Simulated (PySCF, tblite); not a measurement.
# CH₁₅BrF₂Si₅, a solvent cluster: infrared bands, interaction energy and NMR shifts

Wanted: the infrared bands, interaction energy and NMR shifts for `[SiH3][Si]([SiH3])([SiH3])[SiH2]CBr` with 2 × `F`.

Computed with tblite 0.8.0 and PySCF 2.14.0; each step states its level. No surroundings beyond the atoms listed, unless a continuum is named. Atoms count from 0, parts from 1.

## (1) Starting point

24 atoms, charge 0, multiplicity 1; geometry: rigid parts in contact. Parts: 1 = atoms 0–19, `[SiH3][Si]([SiH3])([SiH3])[SiH2]CBr`, charge 0; 2 = atoms 20–21, `F`, charge 0; 3 = atoms 22–23, `F`, charge 0.

## (2) Bringing the parts together with GFN2-xTB

The job: settings as JSON, then the geometry in Å.

```
{"job": {"kind": "dock", "xc": "GFN2-xTB", "basis": "xTB"}, "charge": 0, "multiplicity": 1, "parts": [{"atoms": "0-19", "charge": 0, "multiplicity": 1}, {"atoms": "20-21", "charge": 0, "multiplicity": 1}, {"atoms": "22-23", "charge": 0, "multiplicity": 1}]}
Si    -0.568413    -0.163524    -2.206219
Si    -0.631042     0.019554     0.138299
Si    -1.039699    -1.948311     1.357937
Si    -2.205532     1.648245     0.696128
Si     1.480376     0.855460     0.774398
C      2.820989     0.065983    -0.357138
Br     2.655407    -1.878121    -0.384293
H     -1.816618    -0.447839    -2.884698
H      0.394608    -1.168903    -2.686913
H     -0.036794     1.096273    -2.754739
H     -0.349313    -3.095976     0.790711
H     -0.483646    -1.728310     2.696226
H     -2.460389    -2.304429     1.478218
H     -3.557007     1.226308     0.341748
H     -1.911735     2.905110     0.002391
H     -2.205270     1.929031     2.131373
H      1.953845     0.516303     2.119065
H      1.774808     2.287655     0.639439
H      2.687601     0.389894    -1.385422
H      3.845669     0.264460    -0.050368
F     -0.146317    -3.768408    -2.459438
H      0.687211    -3.459349    -2.161456
F     -2.556174    -2.843529    -1.738558
H     -1.967306    -3.474065    -2.108968
```

With the program's defaults for keys left out, this is: GFN2-xTB search for minima from random contacts, gas phase.

Run with:

```bash
> OMP_NUM_THREADS=1 python cluster_run.py task.json out
```

One launch serves the whole session: the jobs run in the order shown.

The log of the run:

```text
step      E/eV     max force
  0    -868.23445    0.203
  1    -868.23804    0.150
  2    -868.24345    0.217
  3    -868.24687    0.274
  4    -868.25469    0.259
  5    -868.25910    0.145
  6    -868.26199    0.119
  7    -868.26402    0.123
  8    -868.26693    0.172
  9    -868.27039    0.157
 10    -868.27377    0.164
 11    -868.27661    0.154
 12    -868.27918    0.106
 13    -868.28169    0.121
 14    -868.28450    0.145
 15    -868.28766    0.160
 16    -868.29083    0.142
 17    -868.29404    0.156
 18    -868.29745    0.160
 19    -868.30146    0.236
 20    -868.30689    0.284
 21    -868.31505    0.264
 22    -868.32476    0.197
 23    -868.33164    0.169
 24    -868.33685    0.172
 25    -868.34138    0.218
 26    -868.34577    0.187
 27    -868.34978    0.124
 28    -868.35263    0.111
 29    -868.35485    0.102
 30    -868.35714    0.147
 31    -868.35984    0.177
 32    -868.36263    0.150
 33    -868.36501    0.125
 34    -868.36695    0.101
 35    -868.36896    0.153
 36    -868.37122    0.187
 37    -868.37361    0.166
 38    -868.37594    0.145
 39    -868.37827    0.143
 40    -868.38045    0.119
 41    -868.38206    0.112
 42    -868.38295    0.058
 43    -868.38348    0.058
 44    -868.38411    0.072
 45    -868.38520    0.122
 46    -868.38634    0.112
 47    -868.38703    0.063
 48    -868.38738    0.059
 49    -868.38764    0.048
 50    -868.38802    0.069
 51    -868.38850    0.069
 52    -868.38891    0.038
 53    -868.38919    0.039
 54    -868.38943    0.039
 55    -868.38980    0.058
 56    -868.39037    0.067
 57    -868.39104    0.056
 58    -868.39156    0.048
 59    -868.39191    0.046
 60    -868.39226    0.048
 61    -868.39277    0.062
 62    -868.39343    0.050
 63    -868.39407    0.069
 64    -868.39461    0.073
 65    -868.39514    0.062
 66    -868.39581    0.058
 67    -868.39653    0.054
 68    -868.39704    0.040
 69    -868.39733    0.036
 70    -868.39757    0.038
 71    -868.39789    0.038
 72    -868.39829    0.042
 73    -868.39865    0.042
 74    -868.39887    0.033
 75    -868.39902    0.032
 76    -868.39917    0.032
 77    -868.39938    0.031
 78    -868.39967    0.047
 79    -868.40004    0.069
 80    -868.40044    0.076
 81    -868.40081    0.061
 82    -868.40111    0.035
 83    -868.40133    0.029
 84    -868.40151    0.030
 85    -868.40170    0.034
 86    -868.40195    0.038
 87    -868.40224    0.035
 88    -868.40254    0.039
 89    -868.40284    0.046
 90    -868.40312    0.042
 91    -868.40340    0.049
 92    -868.40371    0.046
 93    -868.40400    0.040
 94    -868.40422    0.041
 95    -868.40440    0.031
 96    -868.40456    0.038
 97    -868.40474    0.032
 98    -868.40490    0.032
 99    -868.40502    0.029
100    -868.40511    0.023
101    -868.40518    0.027
102    -868.40526    0.022
103    -868.40534    0.022
104    -868.40543    0.027
105    -868.40553    0.027
106    -868.40564    0.025
107    -868.40574    0.027
108    -868.40582    0.023
109    -868.40588    0.018
110    -868.40593    0.017
111    -868.40599    0.020
112    -868.40605    0.017
113    -868.40611    0.024
114    -868.40617    0.026
115    -868.40624    0.021
116    -868.40630    0.019
117    -868.40637    0.019
118    -868.40643    0.018
119    -868.40650    0.019
120    -868.40658    0.020
121    -868.40666    0.021
122    -868.40672    0.017
123    -868.40677    0.017
124    -868.40681    0.018
125    -868.40686    0.018
126    -868.40691    0.016
127    -868.40697    0.016
128    -868.40703    0.016
129    -868.40708    0.016
130    -868.40712    0.013

distinct minima (kcal/mol above the lowest): 0.00 8.91 10.72
binding energy -15.468 kcal/mol
```

It took 18 s on 1 thread of Arm Neoverse V1, shared host.

Relaxation path:

| step | energy from step 0 (eV) | largest force (eV/Å) |
| --- | --- | --- |
| 0 | 0.0000 | 0.2021 |
| 5 | -0.0246 | 0.1456 |
| 10 | -0.0393 | 0.1640 |
| 15 | -0.0532 | 0.1606 |
| 20 | -0.0724 | 0.2847 |
| 25 | -0.1069 | 0.2183 |
| 30 | -0.1227 | 0.1464 |
| 35 | -0.1345 | 0.1530 |
| 40 | -0.1460 | 0.1192 |
| 45 | -0.1508 | 0.1223 |
| 50 | -0.1536 | 0.0689 |
| 55 | -0.1553 | 0.0586 |
| 60 | -0.1578 | 0.0480 |
| 65 | -0.1607 | 0.0626 |
| 70 | -0.1631 | 0.0377 |
| 75 | -0.1646 | 0.0320 |
| 80 | -0.1660 | 0.0764 |
| 85 | -0.1672 | 0.0347 |
| 90 | -0.1687 | 0.0417 |
| 95 | -0.1699 | 0.0309 |
| 100 | -0.1707 | 0.0232 |
| 105 | -0.1711 | 0.0270 |
| 110 | -0.1715 | 0.0165 |
| 115 | -0.1718 | 0.0206 |
| 120 | -0.1721 | 0.0193 |
| 125 | -0.1724 | 0.0177 |
| 130 | -0.1727 | 0.0136 |

Close pairs (by a distance rule), those that changed most:

| bond | before (Å) | after (Å) | change (Å) |
| --- | --- | --- | --- |
| C5–Br6 | 1.951 | 1.941 | -0.011 |
| Si2–H12 | 1.470 | 1.459 | -0.011 |
| Si2–H10 | 1.454 | 1.465 | +0.010 |
| Si0–Si1 | 2.352 | 2.360 | +0.008 |
| Si1–Si2 | 2.351 | 2.358 | +0.007 |
| Si0–H7 | 1.449 | 1.456 | +0.007 |
| F20–H21 | 0.938 | 0.944 | +0.006 |
| Si4–H16 | 1.465 | 1.471 | +0.006 |

Contacts between the parts in the structure taken on (a selection, picked against the atoms' radii; other short pairs can be missing):

| atoms | distance (Å) | kind (by distance and angle) | angle (°) |
| --- | --- | --- | --- |
| H23···F20 | 1.72 | hydrogen bond | 157 |
| H21···Br6 | 2.40 | hydrogen bond | 159 |
| Si0···F22 | 3.04 | tetrel bond | 174 |
| Si2···F22 | 3.06 | tetrel bond | 175 |

Minima and a leading contact of each: 0.00 kcal/mol, H23···F20 1.72 Å (hydrogen bond); 8.91 kcal/mol, H23···Br6 2.45 Å (hydrogen bond); 10.72 kcal/mol, Si2···H23 2.78 Å (inside the van der Waals sum).

## (3) Infrared spectrum: GFN2-xTB

The job: settings as JSON, then the geometry in Å.

```
{"job": {"kind": "ir", "xc": "GFN2-xTB", "basis": "xTB"}, "charge": 0, "multiplicity": 1, "parts": [{"atoms": "0-19", "charge": 0, "multiplicity": 1}, {"atoms": "20-21", "charge": 0, "multiplicity": 1}, {"atoms": "22-23", "charge": 0, "multiplicity": 1}]}
Si    -0.712438    -0.010165    -2.307629
Si    -0.735579     0.010666     0.052487
Si    -1.254820    -1.967909     1.224840
Si    -2.178670     1.704658     0.770270
Si     1.430248     0.667186     0.715686
C      2.689017    -0.021721    -0.572726
Br     2.644928    -1.961930    -0.588462
H     -2.032518    -0.070422    -2.917966
H      0.112552    -1.070971    -2.897382
H     -0.077898     1.243410    -2.758468
H     -0.451494    -3.132918     0.846293
H     -0.968433    -1.728134     2.648271
H     -2.666247    -2.323435     1.123574
H     -3.573627     1.365729     0.494477
H     -1.919317     2.992687     0.121063
H     -2.067159     1.944537     2.211610
H      1.958740     0.138831     1.983152
H      1.802180     2.090397     0.724890
H      2.455840     0.282973    -1.589503
H      3.721501     0.240200    -0.355469
F      0.323216    -3.907858    -1.887759
H      1.133086    -3.553894    -1.556781
F     -1.979736    -2.696929    -1.654670
H     -1.288111    -3.311478    -1.842075
```

With the program's defaults for keys left out, this is: GFN2-xTB harmonic vibrations, gas phase.

The log of the run:

```text
mode    cm-1     km/mol
  1      28.2      0.40
  2      30.1      0.48
  3      34.5      0.03
  4      39.6      0.12
  5      43.8      0.03
  6      63.8      2.78
  7      78.8      2.44
  8      84.4      7.79
  9      88.3      1.33
 10     100.0      0.77
 11     110.2      9.52
 12     116.3      0.35
 13     121.7      6.58
 14     129.1      6.25
 15     150.0      0.20
 16     159.7      0.13
 17     191.6      0.31
 18     216.5      0.45
 19     293.2      0.74
 20     334.8      6.77
 21     366.7     20.64
 22     375.3      5.75
 23     377.6     10.43
 24     388.3     21.25
 25     402.7     87.96
 26     405.6     25.69
 27     407.0    112.77
 28     413.3      3.59
 29     464.9      3.45
 30     474.0      6.33
 31     477.3      3.14
 32     516.5     14.83
 33     544.4    108.48
 34     573.1    681.55
 35     612.2     63.74
 36     655.9    174.08
 37     707.4     48.62
 38     731.0    343.28
 39     749.4   1144.73
 40     752.1   1073.40
 41     796.4    266.45
 42     806.2      7.88
 43     812.5     10.64
 44     819.9    108.66
 45     822.7    187.57
 46     825.3    193.79
 47     831.2    212.41
 48     846.2    264.60
 49    1103.5     12.00
 50    1189.0     17.13
 51    1434.0     21.51
 52    2136.3    160.41
 53    2168.1    161.45
 54    2177.2    289.85
 55    2193.8    131.40
 56    2207.5    176.94
 57    2220.6    475.74
 58    2224.3    215.75
 59    2233.7    333.48
 60    2255.4    161.40
 61    2285.1    278.33
 62    2314.3    366.25
 63    3005.8      6.32
 64    3014.1     17.54
 65    3502.7    286.99
 66    3560.7    340.52
```

It took 4.6 s on 1 thread of Arm Neoverse V1, shared host; peak memory 0.19 GiB.

The strongest bands and the atoms that carry them:

| cm⁻¹ | km/mol | atoms |
| --- | --- | --- |
| 573 | 681.5 | H23 81 %, H21 13 % |
| 731 | 343.3 | H18 22 %, H16 21 %, C5 19 %, H19 19 % |
| 749 | 1144.7 | H12 23 %, H10 21 %, H11 16 % |
| 752 | 1073.4 | H13 18 %, H14 17 %, H15 15 %, H7 14 % |
| 2221 | 475.7 | H14 49 %, H15 43 % |
| 2314 | 366.2 | H7 95 % |

Strongest bands of the parts alone (cm⁻¹, km/mol): part 1: 746 (980), 750 (1094), 2252 (782); part 2: 3763 (72); part 3: 3763 (72).

On forming the cluster at 298.15 K and 1 atm (harmonic, kcal/mol): zero-point energy +3.18, all enthalpy terms beyond the electronic energy +2.19, −TΔS +18.46.

(Part 1 of 3 ends here.)
